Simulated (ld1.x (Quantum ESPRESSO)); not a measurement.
# A PAW potential for Eu, from input to tests

Do these settings give a usable potential? It is generated, then checked for transferability, scattering, ghosts and hardness.

The numbers are computed with ld1.x (Quantum ESPRESSO) 7.5 (PBE, scalar-relativistic, spin-unpolarised reference atom).

### Step 1. The atom and the settings

The settings as typed:

| Property | Result |
| --- | --- |
| element | europium (Eu, Z = 63) |
| type | PAW |
| frozen core | [Kr] |
| valence charge | 27 |
| reference configuration | 4d10 4f7 5s2 5p6 5d0 6s2 6p0 |
| partial waves | 5s (bound): rcut 1.75, rcutus 2.05 bohr; 6s (bound): rcut 1.75, rcutus 2.05 bohr; 5p (bound): rcut 2.15, rcutus 2.60 bohr; 6p (bound, empty): rcut 2.15, rcutus 2.60 bohr; 4d (bound): rcut 1.15, rcutus 1.40 bohr; 5d (bound, empty): rcut 1.15, rcutus 1.40 bohr; 4f (bound): rcut 0.90, rcutus 1.05 bohr; 4f channel at 0.65 Ry: rcut 0.90, rcutus 1.05 bohr |
| local potential | all-electron potential smoothed inside 1.05 bohr (lloc = -1) |
| core correction | a·sin(br)/r model core inside 0.75 bohr |
| augmentation charge | PSQ, inside the norm-conserving radii |

The outer shells as boxes (Hund's rule for the drawing; the calculation is spin-unpolarised):

```
[Kr] core
4d [↑↓][↑↓][↑↓][↑↓][↑↓]
4f [↑ ][↑ ][↑ ][↑ ][↑ ][↑ ][↑ ]
5s [↑↓]
5p [↑↓][↑↓][↑↓]
5d [  ][  ][  ][  ][  ]
6s [↑↓]
6p [  ][  ][  ]
```

### Step 2. Generation

Eu.in reads:

```
 &input
   title='Eu', zed=63., rel=1, dft='PBE', iswitch=3,
   config='[Xe] 4f7 5d0 6s2 6p0',
   nld=4, rlderiv=2.85, eminld=-12.0, emaxld=5.0, deld=0.04
 /
 &inputp
   pseudotype=3, lpaw=.true., tm=.true., lloc=-1, rcloc=1.05,
   nlcc=.true., rcore=0.75,
   which_augfun='PSQ', rmatch_augfun_nc=.true.,
   file_pseudopw='Eu.UPF', file_wfcaegen='ae.wfc', file_wfcncgen='nc.wfc', file_beta='beta', file_chi='chi', file_wfcusgen='us.wfc'
 /
8
5S  1  0   2.00   0.00  1.75  2.05  0.0
6S  2  0   2.00   0.00  1.75  2.05  0.0
5P  2  1   6.00   0.00  2.15  2.60  0.0
6P  3  1   0.00   0.00  2.15  2.60  0.0
4D  3  2  10.00   0.00  1.15  1.40  0.0
5D  4  2   0.00   0.00  1.15  1.40  0.0
4F  4  3   7.00   0.00  0.90  1.05  0.0
4F  4  3   0.00   0.65  0.90  1.05  0.0
 &test
   configts(1)='4d10 4f7 5s2 5p6 5d0 6s2 6p0'
 /
```

On the command line:

```console
$ ld1.x < Eu.in > Eu.out
```

Output in Eu.out (without the banner and most projector matrices):

```text
     Program LD1 v.7.5
     --------------------------- All-electron run ----------------------------

     Eu
     scalar relativistic calculation

     atomic number is 63.00
     dft =PBE   lsd =0 sic =0 latt =0  beta=0.20 tr2=1.0E-14
     Exchange-correlation= PBE
                           (   1   4   3   4   0   0   0)
     mesh =1261 r(mesh) = 100.16965 a.u. xmin = -7.00 dx = 0.01250
     1 Ry =  13.60569312 eV, c = 137.03599908

     n l     nl                  e(Ry)          e(Ha)          e(eV)
     1 0     1S 1( 2.00)     -3555.2366     -1777.6183    -48371.4578
     2 0     2S 1( 2.00)      -583.8115      -291.9057     -7943.1601
     2 1     2P 1( 6.00)      -520.1192      -260.0596     -7076.5819
     3 0     3S 1( 2.00)      -128.4701       -64.2351     -1747.9252
     3 1     3P 1( 6.00)      -108.6520       -54.3260     -1478.2859
     4 0     4S 1( 2.00)       -25.5039       -12.7520      -346.9986
     4 1     4P 1( 6.00)       -18.9862        -9.4931      -258.3200
     3 2     3D 1(10.00)       -82.1721       -41.0860     -1118.0082
     5 0     5S 1( 2.00)        -3.2828        -1.6414       -44.6643
     5 1     5P 1( 6.00)        -1.7473        -0.8736       -23.7732
     4 2     4D 1(10.00)        -9.9095        -4.9548      -134.8257
     4 3     4F 1( 7.00)        -0.1997        -0.0998        -2.7164
     5 2     5D 1( 0.00)        -0.1144        -0.0572        -1.5568
     6 0     6S 1( 2.00)        -0.2663        -0.1331        -3.6227
     6 1     6P 1( 0.00)        -0.0879        -0.0440        -1.1962

     final scf error:  7.6E-16 reached in  30 iterations

     Etot =  -21688.134433 Ry,  -10844.067217 Ha, -295082.101508 eV

     Ekin =   23237.148930 Ry,   11618.574465 Ha,  316157.517392 eV
     Encl =  -52865.583343 Ry,  -26432.791672 Ha, -719272.903739 eV
     Eh   =    8424.299131 Ry,    4212.149565 Ha,  114618.428746 eV
     Exc  =    -483.999150 Ry,    -241.999575 Ha,   -6585.143907 eV

     normalization and overlap integrals

     s(1S/1S) =  1.000000  <r> =   0.0223  <r2> =    0.0007  r(max) =   0.0142
     s(2S/2S) =  1.000000  <r> =   0.0951  <r2> =    0.0107  r(max) =   0.0806
     s(2P/2P) =  1.000000  <r> =   0.0839  <r2> =    0.0086  r(max) =   0.0652
     s(3S/3S) =  1.000000  <r> =   0.2495  <r2> =    0.0711  r(max) =   0.2275
     s(3P/3P) =  1.000000  <r> =   0.2480  <r2> =    0.0713  r(max) =   0.2247
     s(4S/4S) =  1.000000  <r> =   0.5660  <r2> =    0.3615  r(max) =   0.5256
     s(4P/4P) =  1.000000  <r> =   0.5994  <r2> =    0.4086  r(max) =   0.5526
     s(3D/3D) =  1.000000  <r> =   0.2259  <r2> =    0.0600  r(max) =   0.1839
     s(5S/5S) =  1.000000  <r> =   1.3808  <r2> =    2.1470  r(max) =   1.2298
     s(5P/5P) =  1.000000  <r> =   1.6302  <r2> =    3.0277  r(max) =   1.4111
     s(4D/4D) =  1.000000  <r> =   0.6541  <r2> =    0.4967  r(max) =   0.5737
     s(4F/4F) =  1.000000  <r> =   0.9778  <r2> =    1.3493  r(max) =   0.5956
     s(5D/5D) =  1.000000  <r> =   3.3753  <r2> =   14.4915  r(max) =   2.1584
     s(6S/6S) =  1.000000  <r> =   4.2666  <r2> =   20.7166  r(max) =   3.6034
     s(6P/6P) =  1.000000  <r> =   6.0331  <r2> =   41.9713  r(max) =   4.9252

     ------------------------ End of All-electron run ------------------------

     --------------------- Generating PAW atomic setup --------------------

      Generating local potential from pseudized AE potential:
      Matching radius rcloc =   1.0500

      Local pseudo, rcloc= 1.059 Estimated cut-off energy=    22.10 Ry

      Computing core charge for nlcc:

       r > 0.76 : true rho core
       r < 0.76 : rho core = a sin(br)/r    a=  26.55  b=   3.49

      Integrated core pseudo-charge :   7.65
      Wfc-us  5S rcutus= 2.028  Estimated cut-off energy=    13.08 Ry
      Wfc-us  6S rcutus= 2.028  Estimated cut-off energy=    25.52 Ry
      Wfc-us  5P rcutus= 2.604  Estimated cut-off energy=    12.60 Ry
      Wfc-us  6P rcutus= 2.604  Estimated cut-off energy=    23.29 Ry
      Wfc-us  4D rcutus= 1.394  Estimated cut-off energy=    65.16 Ry
      Wfc-us  5D rcutus= 1.394  Estimated cut-off energy=    53.76 Ry
      Wfc-us  4F rcutus= 1.059  Estimated cut-off energy=   139.75 Ry
      Wfc-us  4F rcutus= 1.059  Estimated cut-off energy=   144.95 Ry

     Required augmentation: PSQ   radius:    2.600000

     Q pseudized with Bessel functions
     Expected ecutrho=     727.7482 due to l1=  3   l2=  3

     Estimated PAW energy =-1118.044487 Ryd

     The PAW screened D coefficients
    20.38215     7.43058     0.00000     0.00000     0.00000     0.00000
     0.00000     0.00000
     7.43058     2.72379     0.00000     0.00000     0.00000     0.00000
     0.00000     0.00000
     0.00000     0.00000     1.61602     1.48996     0.00000     0.00000
     0.00000     0.00000
     0.00000     0.00000     1.48996     0.86014     0.00000     0.00000
     0.00000     0.00000
     0.00000     0.00000     0.00000     0.00000    -8.97312    -0.70023
     0.00000     0.00000
     0.00000     0.00000     0.00000     0.00000    -0.70023     0.19262
     0.00000     0.00000
     0.00000     0.00000     0.00000     0.00000     0.00000     0.00000
    -2.88379    -1.72339
     0.00000     0.00000     0.00000     0.00000     0.00000     0.00000
    -1.72339    -1.02186

     The PAW descreened D coefficients (US)
     1.50201     0.27729     0.00000     0.00000     0.00000     0.00000
     0.00000     0.00000
     0.27729    -2.39896     0.00000     0.00000     0.00000     0.00000
     0.00000     0.00000
     0.00000     0.00000     1.52359     0.23202     0.00000     0.00000
     0.00000     0.00000
     0.00000     0.00000     0.23202    -1.24924     0.00000     0.00000
     0.00000     0.00000
     0.00000     0.00000     0.00000     0.00000    18.61809     4.32769
     0.00000     0.00000
     0.00000     0.00000     0.00000     0.00000     4.32769     0.96266
     0.00000     0.00000
     0.00000     0.00000     0.00000     0.00000     0.00000     0.00000
     7.12110     5.38079
     0.00000     0.00000     0.00000     0.00000     0.00000     0.00000
     5.38079     3.76917

     ------------------- End of pseudopotential generation -------------------

     [... the all-electron block is printed once more ...]


     Computing logarithmic derivative in   2.85947

       Warning: n=4, l=2 expected 1 nodes, found 0
       Setting wfc to zero for this iteration
       (This warning will only be printed once per wavefunction)

       Zero norm: self consistency problem; state:  5 (l=  2, j=0.0)
     Computing logarithmic derivative in   2.85947
     Computing the partial wave expansion
     R is outside the sphere for l=    0 j= 0.00
     R is outside the sphere for l=    0 j= 0.00
     R is outside the sphere for l=    1 j= 0.00
     R is outside the sphere for l=    1 j= 0.00
     R is outside the sphere for l=    2 j= 0.00
     R is outside the sphere for l=    2 j= 0.00
     R is outside the sphere for l=    3 j= 0.00
     R is outside the sphere for l=    3 j= 0.00

     ---------------------- Testing the pseudopotential ----------------------

     Eu
     scalar relativistic calculation

     atomic number is 63.00   valence charge is 27.00
     dft = SLA  PW   PBX  PBC   lsd =0 sic =0 latt =0  beta=0.20 tr2=1.0E-14
     mesh =1261 r(mesh) = 100.16965 xmin = -7.00 dx = 0.01250

     n l     nl             e AE (Ry)        e PS (Ry)    De AE-PS (Ry)
     3 2     4D   1(10.00)       -9.90950       -9.90961        0.00011
     4 3     4F   1( 7.00)       -0.19965       -0.19971        0.00006
     1 0     5S   1( 2.00)       -3.28277       -3.28284        0.00007
     2 1     5P   1( 6.00)       -1.74730       -1.74737        0.00007
     4 2     5D   1( 0.00)       -0.11443       -0.11443        0.00000
     2 0     6S   1( 2.00)       -0.26626       -0.26629        0.00003
     3 1     6P   1( 0.00)       -0.08792       -0.08794        0.00003

     eps = 7.7E-15  iter =  8

     Etot =  -21688.134433 Ry,  -10844.067217 Ha, -295082.101508 eV
     Etotps = -1118.044293 Ry,    -559.022146 Ha,  -15211.767543 eV

     Ekin =    1027.586431 Ry,     513.793215 Ha,   13981.025637 eV
     Encl =   -2263.203577 Ry,   -1131.601788 Ha,  -30792.453339 eV
     Ehrt =     601.571857 Ry,     300.785929 Ha,    8184.802080 eV
     Ecxc =    -483.999004 Ry,    -241.999502 Ha,   -6585.141920 eV
     (Ecc =     -17.699974 Ry,      -8.849987 Ha,    -240.820413 eV)

     ---------------------- End of pseudopotential test ----------------------
```

Wall time 1.7 s (1 thread of Neoverse-V2, shared host). (Generation and the later configuration tests together.)

All-electron and pseudo partial waves u(r) = r·R(r), from the program's wave files:

```csv
r (bohr),6p AE,6p PS,5d AE,5d PS
0.130,0.0428,0.0132,0.1421,0.0005
0.260,0.0220,0.0509,0.0074,0.0037
0.390,-0.0835,0.1075,-0.1770,0.0129
0.520,-0.0942,0.1746,-0.2205,0.0315
0.650,-0.0340,0.2427,-0.1526,0.0625
0.780,0.0445,0.3022,-0.0356,0.1077
0.910,0.1110,0.3450,0.0900,0.1667
1.040,0.1549,0.3659,0.2050,0.2362
1.170,0.1756,0.3630,0.3022,0.3102
1.300,0.1762,0.3373,0.3802,0.3808
1.430,0.1614,0.2930,0.4403,0.4403
1.560,0.1354,0.2358,0.4846,0.4846
1.690,0.1017,0.1721,0.5157,0.5157
1.820,0.0635,0.1077,0.5362,0.5362
1.950,0.0229,0.0469,0.5482,0.5482
2.080,-0.0184,-0.0078,0.5536,0.5536
2.210,-0.0593,-0.0559,0.5540,0.5540
2.340,-0.0990,-0.0984,0.5505,0.5505
2.470,-0.1369,-0.1369,0.5441,0.5441
2.600,-0.1727,-0.1727,0.5357,0.5357
2.730,-0.2062,-0.2062,0.5258,0.5258
2.860,-0.2374,-0.2374,0.5149,0.5149
2.990,-0.2663,-0.2663,0.5033,0.5033
3.120,-0.2927,-0.2927,0.4913,0.4913
3.250,-0.3169,-0.3169,0.4791,0.4791
3.380,-0.3389,-0.3389,0.4667,0.4667
```

### Step 3. Testing the new file in other configurations

Eu.test.in reads:

```
 &input
   title='Eu', zed=63., rel=1, dft='PBE', iswitch=2,
   config='[Xe] 4f7 5d0 6s2 6p0'
 /
 &test
   file_pseudo='Eu.UPF', nconf=8,
   configts(1)='4d10 4f7 5s2 5p6 5d0 6s2 6p0',
   configts(2)='4d10 4f7 5s2 5p6 5d0 6s1 6p0',
   configts(3)='4d10 4f7 5s2 5p6 5d0 6s0 6p0',
   configts(4)='4d10 4f6 5s2 5p6 5d0 6s0 6p0',
   configts(5)='4d10 4f8 5s2 5p6 5d0 6s0 6p0',
   configts(6)='4d10 4f7 5s2 5p5 5d0 6s2 6p0',
   configts(7)='4d10 4f7 5s1 5p6 5d0 6s2 6p0',
   configts(8)='4d10 4f6 5s2 5p6 5d0 6s2 6p0'
 /
```

On the command line:

```console
$ ld1.x < Eu.test.in > Eu.test.out
```

Eu.test.out, the pseudopotential blocks, each with the warnings that came before it:

```text
     Warning: n=4, l=2 expected 1 nodes, found 0
     ---------------------- Testing the pseudopotential ----------------------

     Eu
     scalar relativistic calculation

     atomic number is 63.00   valence charge is 27.00
     dft =SLA  PW   PBX  PBC   lsd =0 sic =0 latt =0  beta=0.20 tr2=1.0E-14
     mesh =1261 r(mesh) = 100.16965 xmin = -7.00 dx = 0.01250

     n l     nl             e AE (Ry)        e PS (Ry)    De AE-PS (Ry)
     3 2     4D   1(10.00)       -9.90950       -9.90961        0.00011
     4 3     4F   1( 7.00)       -0.19965       -0.19971        0.00006
     1 0     5S   1( 2.00)       -3.28277       -3.28284        0.00007
     2 1     5P   1( 6.00)       -1.74730       -1.74737        0.00007
     4 2     5D   1( 0.00)       -0.11443       -0.11443        0.00000
     2 0     6S   1( 2.00)       -0.26626       -0.26629        0.00003
     3 1     6P   1( 0.00)       -0.08792       -0.08794        0.00003

     eps = 7.8E-15  iter =  8

     Etot =  -21688.134426 Ry,  -10844.067213 Ha, -295082.101416 eV
     Etotps = -1118.044293 Ry,    -559.022146 Ha,  -15211.767542 eV

     Ekin =    1027.586431 Ry,     513.793215 Ha,   13981.025637 eV
     Encl =   -2263.203577 Ry,   -1131.601788 Ha,  -30792.453339 eV
     Ehrt =     601.571857 Ry,     300.785929 Ha,    8184.802080 eV
     Ecxc =    -483.999004 Ry,    -241.999502 Ha,   -6585.141920 eV
     (Ecc =     -17.699974 Ry,      -8.849987 Ha,    -240.820413 eV)

     ---------------------- End of pseudopotential test ----------------------

     ---------------------- Testing the pseudopotential ----------------------

     Eu
     [...]
     n l     nl             e AE (Ry)        e PS (Ry)    De AE-PS (Ry)
     3 2     4D   1(10.00)      -10.36329      -10.36348        0.00019
     4 3     4F   1( 7.00)       -0.65419       -0.65431        0.00012
     1 0     5S   1( 2.00)       -3.74202       -3.74212        0.00010
     2 1     5P   1( 6.00)       -2.20537       -2.20541        0.00004
     4 2     5D   1( 0.00)       -0.52385       -0.52385        0.00000
     2 0     6S   1( 1.00)       -0.62670       -0.62664       -0.00005
     3 1     6P   1( 0.00)       -0.39243       -0.39131       -0.00112

     eps = 3.9E-15  iter = 15

     Etot =  -21687.692061 Ry,  -10843.846031 Ha, -295076.082731 eV
     Etotps = -1117.601730 Ry,    -558.800865 Ha,  -15205.746171 eV
     dEtot_ae =       0.442365 Ry
     dEtot_ps =       0.442563 Ry,   Delta E=      -0.000197 Ry

     [...]
     ---------------------- End of pseudopotential test ----------------------

     ---------------------- Testing the pseudopotential ----------------------

     Eu
     [...]
     n l     nl             e AE (Ry)        e PS (Ry)    De AE-PS (Ry)
     3 2     4D   1(10.00)      -10.89604      -10.89944        0.00340
     4 3     4F   1( 7.00)       -1.18690       -1.18931        0.00241
     1 0     5S   1( 2.00)       -4.28010       -4.28134        0.00124
     2 1     5P   1( 6.00)       -2.73905       -2.73989        0.00084
     4 2     5D   1( 0.00)       -1.00115       -1.00115        0.00000
     2 0     6S   1( 0.00)       -1.02646       -1.02614       -0.00031
     3 1     6P   1( 0.00)       -0.72712       -0.71709       -0.01003  !

     eps = 5.1E-15  iter = 17

     Etot =  -21686.866256 Ry,  -10843.433128 Ha, -295064.847080 eV
     Etotps = -1116.775725 Ry,    -558.387863 Ha,  -15194.507804 eV
     dEtot_ae =       1.268170 Ry
     dEtot_ps =       1.268567 Ry,   Delta E=      -0.000397 Ry

     [...]
     ---------------------- End of pseudopotential test ----------------------
```

5 tests gave no usable energy difference (4d10 4f6 5s2 5p6 5d0 6s0 6p0; 4d10 4f8 5s2 5p6 5d0 6s0 6p0; 4d10 4f7 5s2 5p5 5d0 6s2 6p0; 4d10 4f7 5s1 5p6 5d0 6s2 6p0; others); the test run stopped with "negative rho".

Excitation and ionisation energies from 4d10 4f7 5s2 5p6 5d0 6s2 6p0, with the error of the potential.

```csv
valence configuration,charge,ΔE all-electron (eV),error AE − PS (meV)
4d10 4f7 5s2 5p6 5d0 6s1 6p0,+1,6.019,-2.7
4d10 4f7 5s2 5p6 5d0 6s0 6p0,+2,17.254,-5.4
```

### Step 4. Logarithmic derivatives

Taken from the files of the generation run. The phase is arctan(r·u′/u) with u = r·R, unwrapped, with energies in Ry. A pole is an energy at which the radial function vanishes at the test radius. The pseudo phase is shifted by a multiple of π to meet the all-electron one at the reference energy. Levels narrower than the energy grid can be missing from the poles. Left out: s, p, where the overlap operator is not positive , so their phases aren't trusted. The last column is the largest difference on the grid between −1 and +1 Ry.

```tsv
channel	radius (bohr)	reference (Ry)	poles AE	poles PS	window around the reference with phases within 0.05 rad (Ry)	largest difference near zero (rad)
d	2.86	-0.11	0.84	0.84	below 3.1	0.000
f	2.86	-0.20	-0.15, 3.74	-0.15, 3.74	the whole range	0.002
```

Phases (rad) along the scan:

```csv
E (Ry),f AE,f PS,d AE,d PS
-12.00,1.472,1.472,1.469,1.469
-11.52,1.471,1.471,1.467,1.467
-11.04,1.469,1.469,1.465,1.465
-10.56,1.466,1.466,1.462,1.462
-10.08,1.464,1.464,1.460,1.460
-9.60,1.462,1.462,1.457,1.457
-9.12,1.459,1.459,1.454,1.454
-8.64,1.456,1.456,1.451,1.451
-8.16,1.453,1.453,1.447,1.447
-7.68,1.450,1.450,1.443,1.443
-7.20,1.446,1.446,1.439,1.439
-6.72,1.442,1.442,1.434,1.434
-6.24,1.438,1.438,1.429,1.429
-5.76,1.433,1.433,1.422,1.422
-5.28,1.427,1.428,1.415,1.415
-4.80,1.421,1.421,1.407,1.407
-4.32,1.415,1.415,1.398,1.398
-3.84,1.406,1.406,1.386,1.386
-3.36,1.397,1.397,1.372,1.372
-2.88,1.386,1.386,1.354,1.354
-2.40,1.372,1.372,1.330,1.330
-1.92,1.354,1.354,1.295,1.295
-1.44,1.330,1.330,1.237,1.237
-0.96,1.293,1.293,1.121,1.121
-0.48,1.199,1.199,0.744,0.744
0.00,-1.798,-1.798,-0.837,-0.837
0.48,-1.955,-1.955,-1.436,-1.437
0.96,-2.147,-2.147,-1.600,-1.601
1.44,-2.673,-2.673,-1.696,-1.697
1.92,-3.833,-3.834,-1.787,-1.789
2.40,-4.372,-4.372,-1.915,-1.922
2.88,-4.561,-4.562,-2.190,-2.215
3.36,-4.659,-4.659,-3.063,-3.163
3.84,-4.725,-4.725,-4.078,-4.128
4.32,-4.781,-4.781,-4.398,-4.421
4.80,-4.841,-4.841,-4.527,-4.543
```

### Step 5. Plane-wave convergence, by spherical Bessel functions

This step uses the generator's waves and projectors in a separate script. Basis: spherical Bessel functions vanishing at 20 bohr, q² up to the cutoff; potential fixed at the reference.

No cutoffs are read. The overlap operator is not positive in s, p (lowest eigenvalue -0.551), so the test is not defined there. The ghost test is not conclusive.

### Step 6. What came out

| quantity | value |
| --- | --- |
| cutoffs | not determined |
| bound ghosts | not determined |
| largest test error (AE − PS) | -5.4 meV, for 4d10 4f7 5s2 5p6 5d0 6s0 6p0 (5 tests unsolved) |
| largest phase difference near zero energy, channels read | 0.002 rad |
| lowest eigenvalue of the overlap (Bessel basis) | -0.551 (p) |
| density cutoff estimated by the generator | 728 Ry |

In words: The overlap operator is not positive definite in s, p, so a plane-wave run would break down once the basis is large enough. The worst unpolarised test, 4d10 4f7 5s2 5p6 5d0 6s0 6p0, is off by 5.4 meV on 17.3 eV; by total energies transferability rates as good where solved. The test run broke off, so later configurations gave nothing; the verdict rests on few tests. No cutoffs are read. Ghosts could not be judged. Near zero energy the phases of the channels with partial waves that could be evaluated agree within 0.002 rad. All of this concerns the isolated atom, not yet a solid.
